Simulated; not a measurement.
# TiAg: one candidate of a structure search, part 2 of 2

The task: take a trial cell of TiAg to zero force and stress.

DFT PBE, scalar-relativistic, plane waves, PAW. Earlier steps stand in the parts before.

## 5. Full relaxation

The end of the coarse run is made exact in the group found at a tolerance of 0.06 Å and reduced to its primitive cell.

Contents of input.yaml:

```yaml
crystal:
  lattice:
    - [0.0, 2.7028462123, 2.7028462123]
    - [2.7028462123, 0.0, 2.7028462123]
    - [2.7028462123, 2.7028462123, 0.0]
  atoms:
    - { symbol: Ti, position: [0.0, 0.0, 0.0], spin: 0.93 }
    - { symbol: Ag, position: [0.5, 0.5, 0.5] }
basis:
  ecutwfc: 420
kpoints:
  mp_grid: { grid: [18, 18, 18] }
hamiltonian:
  xc: pbe
scf:
  occupations: { method: gaussian, width: 0.1 }
output:
  forces: true
  stress: true
  eigenvalues: true
  populations: true
magnetization:
  spin_polarized: true
relax:
  adjacent_minimum: "off"
  f_tol: 0.01
  max_steps: 80
  cell: { stress_tol: 0.05 }
```

Started as:

```bash
dft run input.yaml --threads 1 --pin off --max-ram 2048MiB --backend cpu --events-out ev --progress --plain --runs-dir out
```

The log of the run:

```text
Warning: RAYON_NUM_THREADS=1 ignored (pool sized by the plan → 1); use --threads N
Engine: dft, x86_64-unknown-linux-gnu
Pseudopotentials: kind: paw
Pseudopotential: Ti, paw, valence charge 12, recommended cutoff 420 eV (normal), Ti.paw
Pseudopotential: Ag, paw, valence charge 19, recommended cutoff 420 eV (normal), Ag.paw
Functional definition: PBE
  parameter kappa = 0.804
  parameter beta = 0.06672455060314922
  exchange = pbe_x(kappa = kappa, mu = beta*pi^2/3)
  correlation = pbe_c(beta = beta)
Crystal: 2 atoms, lattice volume = 39.491 Å³
Basis set: ecut = 420 eV, 749 PW (Γ), exchange–correlation on 54×54×54 points (8 copies of the dense FFT grid, shifted against one another)
Bands: 20, of which v1, the nominal top of the filled ones, is band 16 counted from 1 (15 counted from 0)
Symmetry: 48 space group operations
Space group: Fm-3m (ITA 225), of the structure as read, at distance tolerance 3.4e-5 Å
Magnetic group: BNS 225.116 (UNI 1618), of the structure as read, at distance tolerance 3.4e-5 Å
k-points: 195 of 5832
Non-local potential: Ti, projectors of the file, l = 0: 3, l = 1: 2, l = 2: 3, l = 3: 1
Non-local potential: Ag, projectors of the file, l = 0: 3, l = 1: 2, l = 2: 2, l = 3: 1
PAW form: soft (Blöchl's): semilocal exchange-correlation on the pseudo side does not see the compensation charge
PAW one-centre angular grid: Ti, 590 points (default); XC on 64 Gauss nodes
PAW one-centre angular grid: Ag, 590 points (default); XC on 64 Gauss nodes
Initial density: superposition of atomic densities (chi_scale 0.1, normalization cell)
Starting moments: Σ|m| = 0.93 μB on 1 of 2 sites
Initial wavefunctions: pseudopotential atomic-orbital guess
Functional: x = pbe(κ = 0.804, μ = 0.2195149727645171), c = pbe(β = 0.06672455060314922)
SCF iter   1: F=—  HF=-10089.759385 eV  |F-HF|=—  |Δ(HF+E_count)|=         —  Δρ=4.67e-2 (↑4.67e-2 ↓4.58e-2)  dr2=3.72e0  dr2_m=1.66e-2  M=0.925 μB ∫|m|=0.927 μB  β_m=0.30  ethr=3.10e-3  ⟨swp⟩=3.9  Hψ=28711  notcnv=0
Mixer restart at iter 1: flushing history
preconditioner: auto → Kerker (q_TF=auto, 2.620 Å⁻¹)  [metal: Δε(μ)=0.003 eV  Ē_g=5.188 eV  σ=0.100 eV  W_gap=0.02  n_scr=14 (ndim 8)  ℏωp=22.9 eV  f_vac=0.000  D(μ)=2.83/eV (n_scr^D=26)]
spin=Collinear: Kerker preconditioning applied to the charge; magnetization (m = ρ↑ − ρ↓) channel mixes plain (no charge-response kernel on spin).
SCF iter   2: F=—  HF=-10089.166227 eV  |F-HF|=—  |Δ(HF+E_count)|=   5.93e-1  Δρ=2.35e-2 (↑2.35e-2 ↓2.14e-2)  dr2=8.83e-1  dr2_m=7.47e-3  M=0.952 μB ∫|m|=0.954 μB  β_m=0.42  ethr=3.10e-3  ⟨swp⟩=2.0  Hψ=14929  notcnv=0  defer=119
SCF iter   3: F=—  HF=-10088.962102 eV  |F-HF|=—  |Δ(HF+E_count)|=   2.04e-1  Δρ=8.42e-3 (↑8.42e-3 ↓6.74e-3)  dr2=6.08e-2  dr2_m=1.10e-3  M=0.989 μB ∫|m|=0.991 μB  β_m=0.65  ethr=2.85e-3  ⟨swp⟩=2.1  Hψ=12835  notcnv=0  defer=114
SCF iter   4: F=—  HF=-10088.966997 eV  |F-HF|=—  |Δ(HF+E_count)|=         —  Δρ=3.92e-3 (↑3.92e-3 ↓3.35e-3)  dr2=2.28e-3  dr2_m=3.71e-3  M=1.110 μB ∫|m|=1.112 μB  β_m=0.65  ethr=1.96e-4  ⟨swp⟩=2.8  Hψ=17374  notcnv=0  defer=95
Mixer restart at iter 4: flushing history
SCF iter   5: F=—  HF=-10088.967893 eV  |F-HF|=—  |Δ(HF+E_count)|=   8.95e-4  Δρ=2.58e-3 (↑2.58e-3 ↓1.93e-3)  dr2=7.84e-4  dr2_m=1.63e-3  M=1.144 μB ∫|m|=1.146 μB  β_m=0.82  ethr=7.37e-6  ⟨swp⟩=2.6  Hψ=14214  notcnv=0  defer=91
SCF iter   6: F=—  HF=-10088.968126 eV  |F-HF|=—  |Δ(HF+E_count)|=   2.34e-4  Δρ=6.20e-4 (↑5.36e-4 ↓6.20e-4)  dr2=4.75e-4  dr2_m=3.38e-6  M=1.183 μB ∫|m|=1.184 μB  β_m=0.71  ethr=2.53e-6  ⟨swp⟩=2.0  Hψ=12714  notcnv=0  defer=91
SCF iter   7: F=—  HF=-10088.968141 eV  |F-HF|=—  |Δ(HF+E_count)|=   1.42e-5  Δρ=1.23e-4 (↑1.23e-4 ↓8.92e-5)  dr2=1.13e-5  dr2_m=8.17e-7  M=1.187 μB ∫|m|=1.188 μB  β_m=0.86  ethr=1.53e-6  ⟨swp⟩=2.8  Hψ=13842  notcnv=0  defer=91
SCF iter   8: F=—  HF=-10088.968155 eV  |F-HF|=—  |Δ(HF+E_count)|=   1.44e-5  Δρ=7.75e-5 (↑7.75e-5 ↓5.93e-5)  dr2=7.69e-7  dr2_m=1.45e-6  M=1.186 μB ∫|m|=1.187 μB  β_m=0.92  ethr=3.65e-8  ⟨swp⟩=2.1  Hψ=12594  notcnv=0  defer=91
SCF iter   9: F=—  HF=-10088.968156 eV  |F-HF|=—  |Δ(HF+E_count)|=   5.91e-7  Δρ=1.21e-5 (↑1.21e-5 ↓1.16e-5)  dr2=1.41e-7  dr2_m=7.47e-9  M=1.187 μB ∫|m|=1.188 μB  β_m=0.91  ethr=2.48e-9  ⟨swp⟩=2.0  Hψ=13515  notcnv=0  defer=91
SCF iter  10: F=—  HF=-10088.968156 eV  |F-HF|=—  |Δ(HF+E_count)|=   3.78e-8  Δρ=9.19e-6 (↑9.19e-6 ↓3.04e-6)  dr2=5.02e-8  dr2_m=6.52e-9  M=1.187 μB ∫|m|=1.189 μB  β_m=0.96  ethr=4.54e-10  ⟨swp⟩=2.3  Hψ=11610  notcnv=0  defer=91
SCF iter  11: F=—  HF=-10088.968156 eV  |F-HF|=—  |Δ(HF+E_count)|=   1.11e-8  Δρ=2.05e-6 (↑1.93e-6 ↓2.05e-6)  dr2=8.65e-10  dr2_m=1.17e-9  M=1.187 μB ∫|m|=1.189 μB  β_m=0.98  ethr=1.62e-10  ⟨swp⟩=2.1  Hψ=11629  notcnv=0  defer=91
SCF iter  12: F=-10088.968156 eV  HF=-10088.968156 eV  |F-HF|=1.82e-11  |Δ(HF+E_count)|=  6.33e-10  Δρ=3.01e-7 (↑3.01e-7 ↓1.38e-7)  dr2=4.58e-11  dr2_m=8.57e-12  M=1.187 μB ∫|m|=1.189 μB  ethr=2.79e-12  ⟨swp⟩=2.2  Hψ=22865  notcnv=0
SCF 1 converged in 12 iterations: F = -10088.968156 eV  dr2 = 4.58e-11
relax step   1: F+E_penalty+E_count = -10088.96815557 eV  Δ(F+E_penalty+E_count) = +0.000e0 eV  max|allowed force component| = 7.527e-29 eV/Å  Δτ_max = 0.0000 Å  P = +1.471 GPa  Ω = 39.491 Å³  (12 SCF iters, dr2 threshold 1.00e-7 eV, accepted)
Crystal: 2 atoms, lattice volume = 40.496 Å³
Initial density: handed on by an earlier stage of this run
Starting moments: Σ|m| = 0.93 μB on 1 of 2 sites; this step starts from the density that it was given
Initial wavefunctions: those handed on with the density
iter 1 solved again at ethr=1.67e-5 eV; its pass at ethr=3.10e-3 eV (dr2=5.19e-3 eV) is discarded
SCF iter   1: F=—  HF=-10088.971865 eV  |F-HF|=—  |Δ(HF+E_count)|=         —  Δρ=2.88e-3 (↑2.88e-3 ↓2.40e-3)  dr2=5.47e-3  dr2_m=1.66e-3  M=1.255 μB ∫|m|=1.257 μB  β_m=0.65  ethr=1.67e-5  ⟨swp⟩=1.1  Hψ=38962  notcnv=0
preconditioner: auto → none  [metal: Δε(μ)=0.005 eV  Ē_g=5.614 eV  σ=0.100 eV  W_gap=0.03  n_scr=8 (ndim 8)  ℏωp=22.6 eV  f_vac=0.000  D(μ)=2.60/eV (n_scr^D=26)]
SCF iter   2: F=—  HF=-10088.972389 eV  |F-HF|=—  |Δ(HF+E_count)|=   5.24e-4  Δρ=2.29e-3 (↑2.29e-3 ↓2.22e-3)  dr2=7.57e-3  dr2_m=6.85e-5  M=1.242 μB ∫|m|=1.244 μB  β_m=0.34  ethr=1.67e-5  ⟨swp⟩=2.0  Hψ=13829  notcnv=0
SCF iter   3: F=—  HF=-10088.970306 eV  |F-HF|=—  |Δ(HF+E_count)|=   2.08e-3  Δρ=9.27e-4 (↑8.44e-4 ↓9.27e-4)  dr2=9.40e-5  dr2_m=2.66e-4  M=1.251 μB ∫|m|=1.253 μB  β_m=0.47  ethr=1.67e-5  ⟨swp⟩=2.0  Hψ=10803  notcnv=0
SCF iter   4: F=—  HF=-10088.970538 eV  |F-HF|=—  |Δ(HF+E_count)|=   2.32e-4  Δρ=2.52e-4 (↑2.52e-4 ↓2.01e-4)  dr2=2.60e-6  dr2_m=1.80e-5  M=1.251 μB ∫|m|=1.252 μB  β_m=0.49  ethr=3.03e-7  ⟨swp⟩=2.2  Hψ=15994  notcnv=0
SCF iter   5: F=—  HF=-10088.970580 eV  |F-HF|=—  |Δ(HF+E_count)|=   4.20e-5  Δρ=4.80e-5 (↑4.00e-5 ↓4.80e-5)  dr2=3.12e-6  dr2_m=1.65e-7  M=1.250 μB ∫|m|=1.252 μB  β_m=0.70  ethr=8.38e-9  ⟨swp⟩=2.9  Hψ=14675  notcnv=0
SCF iter   6: F=—  HF=-10088.970603 eV  |F-HF|=—  |Δ(HF+E_count)|=   2.31e-5  Δρ=3.23e-5 (↑3.23e-5 ↓1.61e-5)  dr2=6.35e-7  dr2_m=1.49e-7  M=1.249 μB ∫|m|=1.250 μB  β_m=0.85  ethr=8.38e-9  ⟨swp⟩=2.0  Hψ=11947  notcnv=0
SCF iter   7: F=—  HF=-10088.970607 eV  |F-HF|=—  |Δ(HF+E_count)|=   4.37e-6  Δρ=1.55e-5 (↑1.55e-5 ↓5.69e-6)  dr2=9.22e-8  dr2_m=3.59e-8  M=1.247 μB ∫|m|=1.249 μB  β_m=0.92  ethr=2.05e-9  ⟨swp⟩=2.0  Hψ=13524  notcnv=0
SCF iter   8: F=-10088.970608 eV  HF=-10088.970608 eV  |F-HF|=1.61e-8  |Δ(HF+E_count)|=   3.89e-7  Δρ=4.06e-6 (↑4.06e-6 ↓1.64e-6)  dr2=1.83e-8  dr2_m=1.10e-9  M=1.247 μB ∫|m|=1.249 μB  ethr=2.97e-10  ⟨swp⟩=2.4  Hψ=26078  notcnv=0
SCF 2 converged in 8 iterations: F = -10088.970608 eV  dr2 = 1.83e-8
relax step   2: F+E_penalty+E_count = -10088.97060779 eV  Δ(F+E_penalty+E_count) = -2.452e-3 eV  max|allowed force component| = 2.572e-28 eV/Å  Δτ_max = 0.0000 Å  P = -0.567 GPa  Ω = 40.496 Å³  energy of the carried Pulay correction = -2.384e-4 eV  (8 SCF iters, dr2 threshold 2.00e-7 eV, accepted)
Crystal: 2 atoms, lattice volume = 40.211 Å³
iter 1 solved again at ethr=1.05e-6 eV; its pass at ethr=3.10e-3 eV (dr2=3.24e-4 eV) is discarded
SCF iter   1: F=—  HF=-10088.971300 eV  |F-HF|=—  |Δ(HF+E_count)|=         —  Δρ=7.91e-4 (↑7.91e-4 ↓6.59e-4)  dr2=4.24e-4  dr2_m=1.22e-4  M=1.228 μB ∫|m|=1.230 μB  β_m=0.65  ethr=1.05e-6  ⟨swp⟩=2.3  Hψ=37859  notcnv=0
preconditioner: auto → none  [metal: Δε(μ)=0.005 eV  Ē_g=5.626 eV  σ=0.100 eV  W_gap=0.03  n_scr=8 (ndim 8)  ℏωp=22.7 eV  f_vac=0.000  D(μ)=2.61/eV (n_scr^D=26)]
SCF iter   2: F=—  HF=-10088.971337 eV  |F-HF|=—  |Δ(HF+E_count)|=   3.71e-5  Δρ=6.38e-4 (↑6.38e-4 ↓6.15e-4)  dr2=5.81e-4  dr2_m=4.22e-6  M=1.232 μB ∫|m|=1.234 μB  β_m=0.34  ethr=1.05e-6  ⟨swp⟩=2.0  Hψ=13832  notcnv=0
SCF iter   3: F=—  HF=-10088.971175 eV  |F-HF|=—  |Δ(HF+E_count)|=   1.61e-4  Δρ=2.46e-4 (↑2.26e-4 ↓2.46e-4)  dr2=6.49e-6  dr2_m=1.86e-5  M=1.230 μB ∫|m|=1.232 μB  β_m=0.47  ethr=1.05e-6  ⟨swp⟩=2.0  Hψ=12766  notcnv=0
SCF iter   4: F=—  HF=-10088.971192 eV  |F-HF|=—  |Δ(HF+E_count)|=   1.67e-5  Δρ=6.44e-5 (↑6.44e-5 ↓5.30e-5)  dr2=2.09e-7  dr2_m=1.20e-6  M=1.230 μB ∫|m|=1.232 μB  β_m=0.49  ethr=2.09e-8  ⟨swp⟩=2.0  Hψ=13715  notcnv=0
SCF iter   5: F=—  HF=-10088.971195 eV  |F-HF|=—  |Δ(HF+E_count)|=   3.32e-6  Δρ=1.30e-5 (↑1.11e-5 ↓1.30e-5)  dr2=2.43e-7  dr2_m=1.21e-8  M=1.230 μB ∫|m|=1.232 μB  β_m=0.70  ethr=6.73e-10  ⟨swp⟩=2.4  Hψ=12428  notcnv=0
SCF iter   6: F=—  HF=-10088.971197 eV  |F-HF|=—  |Δ(HF+E_count)|=   1.86e-6  Δρ=1.00e-5 (↑1.00e-5 ↓4.70e-6)  dr2=4.68e-8  dr2_m=1.57e-8  M=1.231 μB ∫|m|=1.232 μB  β_m=0.85  ethr=6.73e-10  ⟨swp⟩=2.0  Hψ=12002  notcnv=0
iter 7 did not close the SCF: its close was put off for a magnetic moment that had not settled (scf_convergence_deferred on its scf_iter line)
SCF iter   7: F=-10088.971198 eV  HF=-10088.971198 eV  |F-HF|=8.54e-8  |Δ(HF+E_count)|=   3.81e-7  Δρ=1.04e-5 (↑1.04e-5 ↓3.64e-6)  dr2=9.90e-8  dr2_m=8.58e-9  M=1.231 μB ∫|m|=1.233 μB  β_m=0.93  ethr=1.51e-10  ⟨swp⟩=1.8  Hψ=24052  notcnv=0
SCF iter   8: F=-10088.971198 eV  HF=-10088.971198 eV  |F-HF|=7.42e-10  |Δ(HF+E_count)|=   1.31e-8  Δρ=9.17e-7 (↑9.17e-7 ↓3.63e-7)  dr2=8.49e-10  dr2_m=6.30e-11  M=1.231 μB ∫|m|=1.233 μB  ethr=1.51e-10  ⟨swp⟩=2.0  Hψ=23522  notcnv=0
SCF 3 converged in 8 iterations: F = -10088.971198 eV  dr2 = 8.49e-10
relax step   3: F+E_penalty+E_count = -10088.97119769 eV  Δ(F+E_penalty+E_count) = -5.899e-4 eV  max|allowed force component| = 4.786e-29 eV/Å  Δτ_max = 0.0000 Å  P = -0.018 GPa  Ω = 40.211 Å³  energy of the carried Pulay correction = -1.714e-4 eV  (8 SCF iters, dr2 threshold 2.00e-7 eV, accepted)
Initial wavefunctions: pseudopotential atomic-orbital guess (no wavefunctions were taken with the density)
iter 1 solved again at ethr=4.88e-9 eV; its pass at ethr=3.10e-3 eV (dr2=1.51e-6 eV) is discarded
SCF iter   1: F=—  HF=-10088.971349 eV  |F-HF|=—  |Δ(HF+E_count)|=         —  Δρ=4.15e-5 (↑4.15e-5 ↓3.89e-5)  dr2=1.48e-7  dr2_m=4.40e-9  M=1.231 μB ∫|m|=1.233 μB  β_m=0.65  ethr=4.88e-9  ⟨swp⟩=3.4  Hψ=52782  notcnv=0
preconditioner: auto → none  [metal: Δε(μ)=0.004 eV  Ē_g=5.631 eV  σ=0.100 eV  W_gap=0.02  n_scr=8 (ndim 8)  ℏωp=22.7 eV  f_vac=0.000  D(μ)=2.61/eV (n_scr^D=26)]
SCF iter   2: F=—  HF=-10088.971358 eV  |F-HF|=—  |Δ(HF+E_count)|=   8.96e-6  Δρ=1.48e-5 (↑1.48e-5 ↓1.36e-5)  dr2=3.79e-8  dr2_m=1.24e-9  M=1.231 μB ∫|m|=1.233 μB  β_m=0.51  ethr=4.77e-10  ⟨swp⟩=2.0  Hψ=13812  notcnv=0
SCF iter   3: F=—  HF=-10088.971359 eV  |F-HF|=—  |Δ(HF+E_count)|=   9.43e-7  Δρ=7.56e-6 (↑7.56e-6 ↓7.14e-6)  dr2=1.48e-8  dr2_m=1.47e-10  M=1.231 μB ∫|m|=1.233 μB  β_m=0.47  ethr=1.22e-10  ⟨swp⟩=2.0  Hψ=10779  notcnv=0
SCF iter   4: F=—  HF=-10088.971359 eV  |F-HF|=—  |Δ(HF+E_count)|=   2.91e-7  Δρ=2.04e-6 (↑2.04e-6 ↓1.96e-6)  dr2=6.25e-10  dr2_m=1.29e-10  M=1.231 μB ∫|m|=1.233 μB  β_m=0.47  ethr=4.79e-11  ⟨swp⟩=2.0  Hψ=13001  notcnv=0
SCF iter   5: F=—  HF=-10088.971359 eV  |F-HF|=—  |Δ(HF+E_count)|=   2.28e-8  Δρ=8.05e-7 (↑8.05e-7 ↓6.70e-7)  dr2=6.39e-11  dr2_m=8.45e-11  M=1.231 μB ∫|m|=1.233 μB  β_m=0.66  ethr=2.01e-12  ⟨swp⟩=2.0  Hψ=10617  notcnv=0
SCF iter   6: F=—  HF=-10088.971359 eV  |F-HF|=—  |Δ(HF+E_count)|=   2.16e-9  Δρ=2.68e-7 (↑2.68e-7 ↓1.80e-7)  dr2=6.68e-12  dr2_m=1.71e-11  M=1.231 μB ∫|m|=1.233 μB  β_m=0.83  ethr=1.00e-12  ⟨swp⟩=2.0  Hψ=9338  notcnv=0
SCF iter   7: F=-10088.971359 eV  HF=-10088.971359 eV  |F-HF|=5.46e-12  |Δ(HF+E_count)|=  4.91e-11  Δρ=3.13e-8 (↑2.86e-8 ↓3.13e-8)  dr2=1.56e-12  dr2_m=4.64e-14  M=1.231 μB ∫|m|=1.233 μB  ethr=1.00e-12  ⟨swp⟩=3.9  Hψ=30850  notcnv=0
SCF 4 converged in 7 iterations: F = -10088.971359 eV  dr2 = 1.56e-12
relax step   4: F+E_penalty+E_count = -10088.97135945 eV  Δ(F+E_penalty+E_count) = -1.618e-4 eV  max|allowed force component| = 2.853e-29 eV/Å  Δτ_max = 0.0000 Å  P = -0.022 GPa  Ω = 40.211 Å³  stress off target by 2.22e-2 GPa  SCF on the basis re-selected at this cell (its energy is not comparable with the rows above)  (7 SCF iters)
basis re-selected at this cell: Δ(F+E_penalty+E_count) = -1.618e-4 eV, ΔP = -0.005 GPa vs the last step (what re-selecting the basis moved, of the pressure what is left beyond the Pulay correction that the steps carried, after the strain that the cell walked since its last selection, with what the two solves' SCF thresholds leave and, on support functions, any second-order correction that the steps lacked; it is no measure of the basis error at this ecutwfc). This SCF's stress stands 2.22e-2 GPa from its target on what of the cell is left free (relax.cell.stress_tol is 5.00e-2 GPa) and its largest allowed force component is 2.85e-29 eV/Å (relax.f_tol is 1.00e-2 eV/Å): within both
SCF converged after 7 iterations
Magnetization: 1.2312 μB (16.1156 up, 14.8844 down)
Absolute magnetization: 1.2349 μB (∫|ρ↑−ρ↓|, with the PAW one-centre terms)
Spin contamination: 0.0061 ħ² per cell (⟨S²⟩ above its minimum at these occupations)
Per-site moments (μB) at R_I (Å): [(0.8641709549220118, 1.1216627165684738), (0.0698664369678682, 1.1216627165684738)]
Free energy (F): -10088.971359 eV
Harris-Foulkes:  -10088.971359 eV  (|F-HF|=5.46e-12)
Internal energy: -10088.958314 eV  (E = F + TS)
E sigma→0 (E₀):  -10088.964837 eV
Entropy (-TS):   -0.013045 eV (-6.523 meV/atom)
Fermi energy:    12.964119 eV
--- Per-component energies (eV) ---
  E_band       = -499.087341
  E_kinetic    = 796.947664
  E_local      = -3592.701474  (includes V_loc(G=0)·N_el)
  E_nonlocal   = 86.542993
  E_hartree    = 1573.021215
  E_xc         = -281.815656
  E_vxc        = -356.124352  (∫ρ·V_xc dr)
  E_paw        = -4947.799158  (= ΣΔE_a)
  E_vpaw       = -579.794993  (= ΣTr[D̂ρ^β])
  E_aug_tail   = 0.000427  (compensation charges beyond the density's cutoff)
  E_ewald      = -3723.154325
  E_smearing   = -0.013045  (= −TS)
  E_closure    = -0.000000  (closes the sum)
  Σ components = -10088.971359   (vs F -10088.971359, Δ=0.00e0)
--- Forces (eV/Å), atoms counted from 1 ---
  atom   1  Ti    -0.00000000     0.00000000    -0.00000000
  atom   2  Ag     0.00000000    -0.00000000     0.00000000
  max |Σ_I F_I| component: 5.23e-29 eV/Å
--- Stress (GPa, compression-positive) ---
       -0.022152      -0.000000       0.000000
       -0.000000      -0.022152      -0.000000
        0.000000      -0.000000      -0.022152
  P = ⅓ Tr σ = -0.0222 GPa (-0.222 kbar)
--- Band table (eV; the first three rows and the last of 390) ---
  k-point 0 ↑: bands = ["-79.7863", "-44.9308", "-43.2346", "-43.2346", "-43.2346", "-21.1623", "-21.1623", "-21.1623", "6.1913", "7.2702", "7.2702", "7.5466", "7.5466", "7.5466", "13.6303", "13.6303", "13.6303", "14.3068", "14.3068", "21.4609"]
  k-point 1 ↑: bands = ["-79.7863", "-44.9309", "-43.2347", "-43.2347", "-43.2346", "-21.1634", "-21.1626", "-21.1626", "6.2458", "7.2836", "7.2836", "7.5469", "7.5605", "7.5605", "13.5960", "13.6225", "13.6225", "14.2514", "14.2514", "21.0935"]
  k-point 2 ↑: bands = ["-79.7863", "-44.9312", "-43.2347", "-43.2347", "-43.2343", "-21.1668", "-21.1635", "-21.1635", "6.4067", "7.3223", "7.3223", "7.5504", "7.6021", "7.6021", "13.4946", "13.5924", "13.5924", "14.1029", "14.1029", "20.1821"]
  k-point 194 ↓: bands = ["-79.7498", "-44.0840", "-43.2029", "-43.2026", "-43.1975", "-20.3392", "-20.3358", "-20.3329", "7.4293", "7.6226", "7.8265", "7.8403", "8.3625", "10.8710", "12.7742", "13.0595", "13.3476", "14.6873", "15.4419", "15.7898"]
--- Relaxed structure (3 steps of the walk, 3 accepted, 1 SCFs on fresh bases) ---
  F+E_penalty+E_count = -10088.97135945 eV   max|allowed force component| = 2.853e-29 eV/Å   (the final SCF, on the basis selected at the relaxed cell)
  cell:  # Å, volume = 40.2110 Å³
    - [1.057289696825835e-33, 2.7191823431963, 2.7191823431963]
    - [2.7191823431963, 4.3306200686169494e-34, 2.7191823431963]
    - [2.7191823431963, 2.7191823431963, -5.9875082979966206e-34]
  atoms:
    - { symbol: Ti, position: [-4.453476522927905e-36, 3.7112304357608775e-36, 9.649199133197003e-36] }
    - { symbol: Ag, position: [0.5, 0.5, 0.5] }
--- Löwdin populations: 2 sites ---
  site symbol       q [e]    m [muB]
     0     Ti     11.7790     1.1615
     1     Ag     18.8366     0.0120
  spilling = 0.012401 (of n_electrons = 31.000000)
```

Run time: 43 s. Hardware: 1 thread of Intel Xeon 6975P-C (Granite Rapids), shared host; peak memory 0.59 GiB.

Step by step:

| step | E - E(step 1) (eV/cell) | largest force component (eV/Å) | pressure (GPa) | volume (Å³) |
| --- | --- | --- | --- | --- |
| 1 | 0.0000 | 0.0000 | 1.47 | 39.49 |
| 2 | -0.0025 | 0.0000 | -0.57 | 40.50 |
| 3 | -0.0030 | 0.0000 | -0.02 | 40.21 |
| 4 | -0.0032 | 0.0000 | -0.02 | 40.21 |

Step 1 is the start. Step 4 repeats the geometry before it on a plane-wave basis chosen anew for that cell, so its energy need not be comparable with the rows above.

Lengths and angles in the start's conventional setting:

|  | before | after | change |
| --- | --- | --- | --- |
| a (Å) | 5.406 | 5.438 | +0.6 % |
| b (Å) | 5.406 | 5.438 | +0.6 % |
| c (Å) | 5.406 | 5.438 | +0.6 % |
| volume (Å³/atom) | 19.75 | 20.11 | +1.8 % |
| shortest distance (Å) | 2.703 | 2.719 | +0.6 % |
| space group (0.01 Å) | Fm-3m | Fm-3m | same |

Forces and stress were held to the start's 48 operations: a distortion of lower symmetry was not tested.

By site:

| atom | moment in the atom's sphere (μB) | Löwdin electrons |
| --- | --- | --- |
| Ti1 | 0.86 | 11.78 |
| Ag2 | 0.07 | 18.84 |

The Löwdin counts miss 0.38 of the 31 electrons, which the atomic orbitals do not span, so they are no charges.

## 6. Results

This closing draws on all 2 parts. Changes of volume or cell count from the first structure of part 1.

| quantity | value |
| --- | --- |
| symmetry at the end (tolerance 0.05 Å) | space group Fm-3m (No. 225) |
| conventional cell | a = 5.438 Å, b = 5.438 Å, c = 5.438 Å, α = 90.00°, β = 90.00°, γ = 90.00° |
| volume | 20.11 Å³/atom |
| energy over the elements | +0.63 eV/atom |
| gap on the mesh | none (metal) |
| total moment | 1.23 μB/cell |

What this shows: The space group Fm-3m (No. 225) is kept, and the volume per atom grows by 27.3 % from the first guess. With a positive formation energy it can't be a ground state. No finished test with a distortion of lower symmetry is shown, so the end may be a saddle point. Other magnetic orders were not searched.
